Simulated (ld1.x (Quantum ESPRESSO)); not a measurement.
**Ra, PAW: a sweep of the scale of all radii**

Aim: generate and test one potential in full, then change the scale of all radii and see what happens to hardness, ghosts and transferability.

Program: ld1.x (Quantum ESPRESSO) 7.5. Reference atom: PBE, scalar-relativistic, spherical and spin-unpolarised. All values are calculated.

1 further run of the same task is left out (it didn't finish).

**1. The design**

Typed settings, in words:

| Property | Result |
| --- | --- |
| element | radium (Ra, Z = 88) |
| type | PAW |
| frozen core | [Xe] 4f14 5d10 |
| valence charge | 10 |
| reference configuration | 6s2 6p6 6d0 7s1.75 7p0.25 |
| partial waves | 6s (bound): rcut 2.10, rcutus 2.65 bohr; 7s (bound): rcut 2.10, rcutus 2.65 bohr; 6p (bound): rcut 2.70, rcutus 3.10 bohr; 7p (bound): rcut 2.70, rcutus 3.10 bohr; 6d (bound, empty): rcut 4.00, rcutus 4.50 bohr; 6d channel at 0.35 Ry: rcut 4.00, rcutus 4.50 bohr |
| local potential | all-electron potential smoothed inside 3.70 bohr (lloc = -1) |
| core correction | not asked for |
| augmentation charge | BESSEL, radius 1.95 bohr |

An earlier all-electron run gives the scale for the radii.

All-electron outer shells of the reference configuration (PBE, scalar-relativistic, ld1.x):

```tsv
shell	level (eV)	outermost node (bohr)	outermost maximum (bohr)
5p	-159.98	0.43	0.77
5d	-69.57	0.46	0.88
6s	-35.33	0.86	1.53
6p	-16.93	0.98	1.84
7s	-3.48	2.00	4.05
6d	-1.55	1.22	3.00
7p	-1.18	2.56	5.74
```

**2. Generation of the first potential**

Input file Ra.in:

```
 &input
   title='Ra', zed=88., rel=1, dft='PBE', iswitch=3,
   config='[Rn] 6d0 7s1.75 7p0.25',
   nld=3, rlderiv=4.90, eminld=-5.0, emaxld=5.0, deld=0.02
 /
 &inputp
   pseudotype=3, lpaw=.true., tm=.true., lloc=-1, rcloc=3.70,
   nlcc=.false.,
   which_augfun='BESSEL', rmatch_augfun=1.95,
   file_pseudopw='Ra.UPF', file_wfcaegen='ae.wfc', file_wfcncgen='nc.wfc', file_beta='beta', file_chi='chi', file_wfcusgen='us.wfc'
 /
6
6S  1  0   2.00   0.00  2.10  2.65  0.0
7S  2  0   1.75   0.00  2.10  2.65  0.0
6P  2  1   6.00   0.00  2.70  3.10  0.0
7P  3  1   0.25   0.00  2.70  3.10  0.0
6D  3  2   0.00   0.00  4.00  4.50  0.0
6D  3  2   0.00   0.35  4.00  4.50  0.0
 &test
   configts(1)='6s2 6p6 6d0 7s1.75 7p0.25'
 /
```

Command:

```bash
ld1.x < Ra.in > Ra.out
```

What the program wrote to Ra.out (without the banner and most projector matrices):

```text
     Program LD1 v.7.5
     --------------------------- All-electron run ----------------------------

     Ra
     scalar relativistic calculation

     atomic number is 88.00
     dft =PBE   lsd =0 sic =0 latt =0  beta=0.20 tr2=1.0E-14
     Exchange-correlation= PBE
                           (   1   4   3   4   0   0   0)
     mesh =1287 r(mesh) =  99.25211 a.u. xmin = -7.00 dx = 0.01250
     1 Ry =  13.60569312 eV, c = 137.03599908

     n l     nl                  e(Ry)          e(Ha)          e(eV)
     1 0     1S 1( 2.00)     -7661.8270     -3830.9135   -104244.4671
     2 0     2S 1( 2.00)     -1408.0718      -704.0359    -19157.7931
     2 1     2P 1( 6.00)     -1185.7983      -592.8991    -16133.6071
     3 0     3S 1( 2.00)      -349.2978      -174.6489     -4752.4382
     3 1     3P 1( 6.00)      -286.8865      -143.4433     -3903.2898
     4 0     4S 1( 2.00)       -85.7191       -42.8596     -1166.2679
     4 1     4P 1( 6.00)       -65.3089       -32.6545      -888.5730
     3 2     3D 1(10.00)      -229.1753      -114.5877     -3118.0894
     5 0     5S 1( 2.00)       -17.8468        -8.9234      -242.8182
     5 1     5P 1( 6.00)       -11.7586        -5.8793      -159.9839
     4 2     4D 1(10.00)       -43.5607       -21.7803      -592.6735
     6 0     6S 1( 2.00)        -2.5965        -1.2983       -35.3274
     5 2     5D 1(10.00)        -5.1130        -2.5565       -69.5656
     4 3     4F 1(14.00)       -20.0555       -10.0278      -272.8695
     6 1     6P 1( 6.00)        -1.2443        -0.6222       -16.9297
     6 2     6D 1( 0.00)        -0.1138        -0.0569        -1.5483
     7 0     7S 1( 1.75)        -0.2560        -0.1280        -3.4825
     7 1     7P 1( 0.25)        -0.0865        -0.0432        -1.1765

     final scf error:  6.5E-15 reached in  35 iterations

     Etot =  -49948.587657 Ry,  -24974.293829 Ha, -679585.155595 eV

     Ekin =   57794.636730 Ry,   28897.318365 Ha,  786336.091503 eV
     Encl = -125672.610454 Ry,  -62836.305227 Ha,-1709862.971797 eV
     Eh   =   18801.899380 Ry,    9400.949690 Ha,  255812.873094 eV
     Exc  =    -872.513314 Ry,    -436.256657 Ha,  -11871.148395 eV

     normalization and overlap integrals

     s(1S/1S) =  1.000000  <r> =   0.0145  <r2> =    0.0003  r(max) =   0.0087
     s(2S/2S) =  1.000000  <r> =   0.0612  <r2> =    0.0044  r(max) =   0.0516
     s(2P/2P) =  1.000000  <r> =   0.0564  <r2> =    0.0039  r(max) =   0.0438
     s(3S/3S) =  1.000000  <r> =   0.1578  <r2> =    0.0285  r(max) =   0.1455
     s(3P/3P) =  1.000000  <r> =   0.1611  <r2> =    0.0301  r(max) =   0.1474
     s(4S/4S) =  1.000000  <r> =   0.3438  <r2> =    0.1333  r(max) =   0.3239
     s(4P/4P) =  1.000000  <r> =   0.3687  <r2> =    0.1543  r(max) =   0.3448
     s(3D/3D) =  1.000000  <r> =   0.1463  <r2> =    0.0250  r(max) =   0.1207
     s(5S/5S) =  1.000000  <r> =   0.7314  <r2> =    0.5980  r(max) =   0.6857
     s(5P/5P) =  1.000000  <r> =   0.8256  <r2> =    0.7652  r(max) =   0.7673
     s(4D/4D) =  1.000000  <r> =   0.3842  <r2> =    0.1700  r(max) =   0.3491
     s(6S/6S) =  1.000000  <r> =   1.6736  <r2> =    3.1333  r(max) =   1.5260
     s(5D/5D) =  1.000000  <r> =   0.9957  <r2> =    1.1296  r(max) =   0.8804
     s(4F/4F) =  1.000000  <r> =   0.3877  <r2> =    0.1772  r(max) =   0.3081
     s(6P/6P) =  1.000000  <r> =   2.0932  <r2> =    4.9473  r(max) =   1.8407
     s(6D/6D) =  1.000000  <r> =   4.2209  <r2> =   21.6542  r(max) =   2.9972
     s(7S/7S) =  1.000000  <r> =   4.7108  <r2> =   25.0774  r(max) =   4.0457
     s(7P/7P) =  1.000000  <r> =   6.8810  <r2> =   54.0866  r(max) =   5.7412

     ------------------------ End of All-electron run ------------------------

     --------------------- Generating PAW atomic setup --------------------

      Generating local potential from pseudized AE potential:
      Matching radius rcloc =   3.7000

      Local pseudo, rcloc= 3.661 Estimated cut-off energy=     1.83 Ry

      Computing core charge for PAW:

       r > 1.35 : true rho core
       r < 1.35 : rho core = a sin(br)/r    a=  11.97  b=   2.00

      Integrated core pseudo-charge :  10.33
      Wfc-us  6S rcutus= 2.645  Estimated cut-off energy=     7.93 Ry
      Wfc-us  7S rcutus= 2.645  Estimated cut-off energy=    15.86 Ry
      Wfc-us  6P rcutus= 3.073  Estimated cut-off energy=     8.97 Ry
      Wfc-us  7P rcutus= 3.073  Estimated cut-off energy=    16.17 Ry
      Wfc-us  6D rcutus= 4.471  Estimated cut-off energy=     5.72 Ry
      Wfc-us  6D rcutus= 4.471  Estimated cut-off energy=     9.71 Ry

     Required augmentation: BESSEL   radius:    1.950000
     Suggested rho cutoff for augmentation:  25.86 Ry

     Estimated PAW energy = -910.755627 Ryd

     The PAW screened D coefficients
     0.91413     0.63447     0.00000     0.00000     0.00000     0.00000
     0.63447     0.21843     0.00000     0.00000     0.00000     0.00000
     0.00000     0.00000    -0.34788     0.01303     0.00000     0.00000
     0.00000     0.00000     0.01303    -0.03042     0.00000     0.00000
     0.00000     0.00000     0.00000     0.00000    -0.04116     0.00722
     0.00000     0.00000     0.00000     0.00000     0.00722    -0.03276

     The PAW descreened D coefficients (US)
    -1.11433    -0.48683     0.00000     0.00000     0.00000     0.00000
    -0.48683    -0.36753     0.00000     0.00000     0.00000     0.00000
     0.00000     0.00000    -0.29258    -0.37809     0.00000     0.00000
     0.00000     0.00000    -0.37809    -0.28602     0.00000     0.00000
     0.00000     0.00000     0.00000     0.00000     0.60619     0.18776
     0.00000     0.00000     0.00000     0.00000     0.18776    -0.25080

     ------------------- End of pseudopotential generation -------------------

     [... the all-electron block is printed once more ...]


     Computing logarithmic derivative in   4.91078
     Computing logarithmic derivative in   4.91078
     Computing the partial wave expansion
     R is outside the sphere for l=    0 j= 0.00
     R is outside the sphere for l=    0 j= 0.00
     R is outside the sphere for l=    1 j= 0.00
     R is outside the sphere for l=    1 j= 0.00
     R is outside the sphere for l=    2 j= 0.00
     R is outside the sphere for l=    2 j= 0.00

     ---------------------- Testing the pseudopotential ----------------------

     Ra
     scalar relativistic calculation

     atomic number is 88.00   valence charge is 10.00
     dft = SLA  PW   PBX  PBC   lsd =0 sic =0 latt =0  beta=0.20 tr2=1.0E-14
     mesh =1287 r(mesh) =  99.25211 xmin = -7.00 dx = 0.01250

     n l     nl             e AE (Ry)        e PS (Ry)    De AE-PS (Ry)
     1 0     6S   1( 2.00)       -2.59651       -2.59646       -0.00006
     2 1     6P   1( 6.00)       -1.24431       -1.24429       -0.00002
     3 2     6D   1( 0.00)       -0.11380       -0.11378       -0.00001
     2 0     7S   1( 1.75)       -0.25596       -0.25594       -0.00001
     3 1     7P   1( 0.25)       -0.08647       -0.08648        0.00001

     eps = 9.3E-15  iter = 25

     Etot =  -49948.587657 Ry,  -24974.293829 Ha, -679585.155595 eV
     Etotps =  -910.755635 Ry,    -455.377818 Ha,  -12391.461683 eV

     Ekin =     103.092277 Ry,      51.546139 Ha,    1402.641885 eV
     Encl =    -178.404847 Ry,     -89.202423 Ha,   -2427.321599 eV
     Ehrt =      37.070467 Ry,      18.535233 Ha,     504.369391 eV
     Ecxc =    -872.513532 Ry,    -436.256766 Ha,  -11871.151360 eV

     ---------------------- End of pseudopotential test ----------------------
```

Run time: 3.1 s. Hardware: 1 thread, shared host. (Generation and the later configuration tests together.)

All-electron and pseudo partial waves u(r) = r·R(r), from the program's wave files:

| r (bohr) | 6s AE | 6s PS | 7p AE | 7p PS |
| --- | --- | --- | --- | --- |
| 0.225 | 0.2650 | 0.3364 | -0.0466 | -0.0217 |
| 0.450 | -0.2559 | 0.6387 | 0.0252 | -0.0804 |
| 0.675 | -0.4375 | 0.8783 | 0.1065 | -0.1594 |
| 0.900 | 0.1182 | 1.0360 | 0.0300 | -0.2366 |
| 1.125 | 0.6327 | 1.1046 | -0.0795 | -0.2916 |
| 1.350 | 0.8853 | 1.0896 | -0.1544 | -0.3115 |
| 1.575 | 0.9264 | 1.0067 | -0.1826 | -0.2934 |
| 1.800 | 0.8477 | 0.8786 | -0.1721 | -0.2440 |
| 2.025 | 0.7182 | 0.7300 | -0.1351 | -0.1755 |
| 2.250 | 0.5793 | 0.5829 | -0.0827 | -0.1005 |
| 2.475 | 0.4521 | 0.4525 | -0.0229 | -0.0282 |
| 2.700 | 0.3446 | 0.3446 | 0.0385 | 0.0378 |
| 2.925 | 0.2583 | 0.2583 | 0.0981 | 0.0981 |
| 3.150 | 0.1912 | 0.1912 | 0.1537 | 0.1537 |
| 3.375 | 0.1402 | 0.1402 | 0.2045 | 0.2045 |
| 3.600 | 0.1021 | 0.1021 | 0.2498 | 0.2498 |
| 3.825 | 0.0740 | 0.0740 | 0.2896 | 0.2896 |
| 4.050 | 0.0534 | 0.0534 | 0.3240 | 0.3240 |
| 4.275 | 0.0384 | 0.0384 | 0.3531 | 0.3531 |
| 4.500 | 0.0275 | 0.0275 | 0.3770 | 0.3770 |
| 4.725 | 0.0197 | 0.0197 | 0.3961 | 0.3961 |
| 4.950 | 0.0140 | 0.0140 | 0.4105 | 0.4105 |
| 5.175 | 0.0100 | 0.0100 | 0.4207 | 0.4207 |
| 5.400 | 0.0071 | 0.0071 | 0.4270 | 0.4270 |
| 5.625 | 0.0050 | 0.0050 | 0.4298 | 0.4298 |
| 5.850 | 0.0036 | 0.0036 | 0.4296 | 0.4296 |

**3. Transferability test**

Input file Ra.test.in:

```
 &input
   title='Ra', zed=88., rel=1, dft='PBE', iswitch=2,
   config='[Rn] 6d0 7s1.75 7p0.25'
 /
 &test
   file_pseudo='Ra.UPF', nconf=8,
   configts(1)='6s2 6p6 6d0 7s1.75 7p0.25',
   configts(2)='6s2 6p6 6d0 7s2 7p0',
   configts(3)='6s2 6p6 6d0 7s1 7p0',
   configts(4)='6s2 6p6 6d0 7s0 7p0',
   configts(5)='6s2 6p6 6d1 7s0 7p0',
   configts(6)='6s2 6p6 6d0.5 7s1.5 7p0',
   configts(7)='6s2 6p6 6d0 7s1 7p1',
   configts(8)='6s2 6p6 6d0 7s0 7p2'
 /
```

Command:

```bash
ld1.x < Ra.test.in > Ra.test.out
```

Ra.test.out, the pseudopotential blocks, each with the warnings that came before it:

```text
     ---------------------- Testing the pseudopotential ----------------------

     Ra
     scalar relativistic calculation

     atomic number is 88.00   valence charge is 10.00
     dft =SLA  PW   PBX  PBC   lsd =0 sic =0 latt =0  beta=0.20 tr2=1.0E-14
     mesh =1287 r(mesh) =  99.25211 xmin = -7.00 dx = 0.01250

     n l     nl             e AE (Ry)        e PS (Ry)    De AE-PS (Ry)
     1 0     6S   1( 2.00)       -2.59651       -2.59646       -0.00006
     2 1     6P   1( 6.00)       -1.24431       -1.24429       -0.00002
     3 2     6D   1( 0.00)       -0.11380       -0.11378       -0.00001
     2 0     7S   1( 1.75)       -0.25596       -0.25594       -0.00001
     3 1     7P   1( 0.25)       -0.08647       -0.08648        0.00001

     eps = 9.7E-15  iter = 25

     Etot =  -49948.587657 Ry,  -24974.293829 Ha, -679585.155595 eV
     Etotps =  -910.755635 Ry,    -455.377818 Ha,  -12391.461683 eV

     Ekin =     103.092277 Ry,      51.546139 Ha,    1402.641885 eV
     Encl =    -178.404847 Ry,     -89.202423 Ha,   -2427.321600 eV
     Ehrt =      37.070467 Ry,      18.535233 Ha,     504.369391 eV
     Ecxc =    -872.513532 Ry,    -436.256766 Ha,  -11871.151361 eV

     ---------------------- End of pseudopotential test ----------------------

     ---------------------- Testing the pseudopotential ----------------------

     Ra
     scalar relativistic calculation

     atomic number is 88.00   valence charge is 10.00
     dft =SLA  PW   PBX  PBC   lsd =0 sic =0 latt =0  beta=0.20 tr2=1.0E-14
     mesh =1287 r(mesh) =  99.25211 xmin = -7.00 dx = 0.01250

     n l     nl             e AE (Ry)        e PS (Ry)    De AE-PS (Ry)
     1 0     6S   1( 2.00)       -2.56992       -2.57024        0.00032
     2 1     6P   1( 6.00)       -1.21853       -1.21810       -0.00044
     3 2     6D   1( 0.00)       -0.09640       -0.09628       -0.00012
     2 0     7S   1( 2.00)       -0.24118       -0.24132        0.00014
     3 1     7P   1( 0.00)       -0.07414       -0.07374       -0.00040

     eps = 2.2E-15  iter = 28

     Etot =  -49948.629694 Ry,  -24974.314847 Ha, -679585.727526 eV
     Etotps =  -910.797816 Ry,    -455.398908 Ha,  -12392.035584 eV
     dEtot_ae =      -0.042036 Ry
     dEtot_ps =      -0.042181 Ry,   Delta E=       0.000145 Ry

     Ekin =     103.099133 Ry,      51.549566 Ha,    1402.735163 eV
     Encl =    -178.678188 Ry,     -89.339094 Ha,   -2431.040597 eV
     Ehrt =      37.316652 Ry,      18.658326 Ha,     507.718922 eV
     Ecxc =    -872.535413 Ry,    -436.267707 Ha,  -11871.449071 eV

     ---------------------- End of pseudopotential test ----------------------

     Warning: convergence not achieved
     ---------------------- Testing the pseudopotential ----------------------

     Ra
     scalar relativistic calculation

     atomic number is 88.00   valence charge is 10.00
     dft =SLA  PW   PBX  PBC   lsd =0 sic =0 latt =0  beta=0.20 tr2=1.0E-14
     mesh =1287 r(mesh) =  99.25211 xmin = -7.00 dx = 0.01250

     n l     nl             e AE (Ry)        e PS (Ry)    De AE-PS (Ry)
     1 0     6S   1( 2.00)       -2.98740       -2.98507       -0.00233
     2 1     6P   1( 6.00)       -1.63136       -1.63087       -0.00049
     3 2     6D   1( 0.00)       -0.44988       -0.44992        0.00004
     2 0     7S   1( 1.00)       -0.56642       -0.56543       -0.00099
     3 1     7P   1( 0.00)       -0.34223       -0.34349        0.00126

     eps = 1.2E+03  iter =201

     Etot =  -49948.229465 Ry,  -24974.114732 Ha, -679580.282135 eV
     Etotps =  -910.397020 Ry,    -455.198510 Ha,  -12386.582468 eV
     dEtot_ae =       0.358193 Ry
     dEtot_ps =       0.358616 Ry,   Delta E=      -0.000423 Ry

     Ekin =     102.742556 Ry,      51.371278 Ha,    1397.883690 eV
     Encl =    -174.311638 Ry,     -87.155819 Ha,   -2371.630655 eV
     Ehrt =      33.446464 Ry,      16.723232 Ha,     455.062325 eV
     Ecxc =    -872.274402 Ry,    -436.137201 Ha,  -11867.897829 eV

     ---------------------- End of pseudopotential test ----------------------
```

6 tests gave no usable energy difference (6s2 6p6 6d0 7s1 7p0; 6s2 6p6 6d0 7s0 7p0; 6s2 6p6 6d1 7s0 7p0; 6s2 6p6 6d0.5 7s1.5 7p0; others); the test run stopped with "negative rho".

Energies count from the reference configuration 6s2 6p6 6d0 7s1.75 7p0.25; the error is all-electron less pseudo.

| valence configuration | charge | ΔE all-electron (eV) | error AE − PS (meV) |
| --- | --- | --- | --- |
| 6s2 6p6 6d0 7s2 7p0 | 0 | -0.572 | +2.0 |

**4. Does it scatter like the atom?**

Taken from the files of the generation run. The phase is arctan(r·u′/u) with u = r·R, unwrapped, with energies in Ry. A pole is an energy at which the radial function vanishes at the test radius. The pseudo phase is shifted by a multiple of π to meet the all-electron one at the reference energy. Levels narrower than the energy grid can be missing from the poles. Left out: d, where the overlap operator is not positive , so their phases aren't trusted. The last column is the largest difference on the grid between −1 and +1 Ry.

```tsv
channel	radius (bohr)	reference (Ry)	poles AE	poles PS	window around the reference with phases within 0.05 rad (Ry)	largest difference near zero (rad)
s	4.91	-0.26	0.22, 2.77	0.22, 2.48, 4.61	below 1.1	0.021
p	4.91	-0.09	-1.23, 0.87, 3.68	-1.23, 0.85, 2.65	below 1.5	0.007
```

Phases (rad) along the scan:

| E (Ry) | s AE | s PS | p AE | p PS |
| --- | --- | --- | --- | --- |
| -5.00 | 1.476 | 1.476 | 1.477 | 1.477 |
| -4.48 | 1.470 | 1.470 | 1.471 | 1.471 |
| -3.96 | 1.463 | 1.463 | 1.464 | 1.464 |
| -3.44 | 1.454 | 1.454 | 1.456 | 1.456 |
| -2.92 | 1.442 | 1.442 | 1.445 | 1.445 |
| -2.40 | 1.427 | 1.427 | 1.429 | 1.429 |
| -1.88 | 1.403 | 1.403 | 1.406 | 1.406 |
| -1.36 | 1.360 | 1.360 | 1.338 | 1.338 |
| -0.84 | 1.249 | 1.249 | -1.815 | -1.815 |
| -0.32 | -0.123 | -0.123 | -2.040 | -2.040 |
| 0.20 | -1.560 | -1.561 | -4.137 | -4.138 |
| 0.72 | -1.753 | -1.758 | -4.667 | -4.670 |
| 1.24 | -2.477 | -2.670 | -4.804 | -4.821 |
| 1.76 | -4.462 | -4.514 | -5.023 | -5.394 |
| 2.28 | -4.644 | -4.677 | -7.230 | -7.730 |
| 2.80 | -4.715 | -4.769 | -7.724 | -7.888 |
| 3.32 | -4.773 | -5.041 | -7.817 | -8.071 |
| 3.84 | -4.862 | -7.687 | -7.869 | -10.437 |
| 4.36 | -5.315 | -7.825 | -7.920 | -10.871 |
| 4.88 | -7.570 | -7.881 | -8.008 | -10.946 |

**5. Plane-wave convergence, by spherical Bessel functions**

This step uses the generator's waves and projectors in a separate script. Basis: spherical Bessel functions vanishing at 20 bohr, q² up to the cutoff; potential fixed at the reference.

No cutoffs are read. The overlap operator is not positive in d (lowest eigenvalue -0.741), so the test is not defined there. The ghost test is not conclusive.

(Continued in part 2 of 2.)
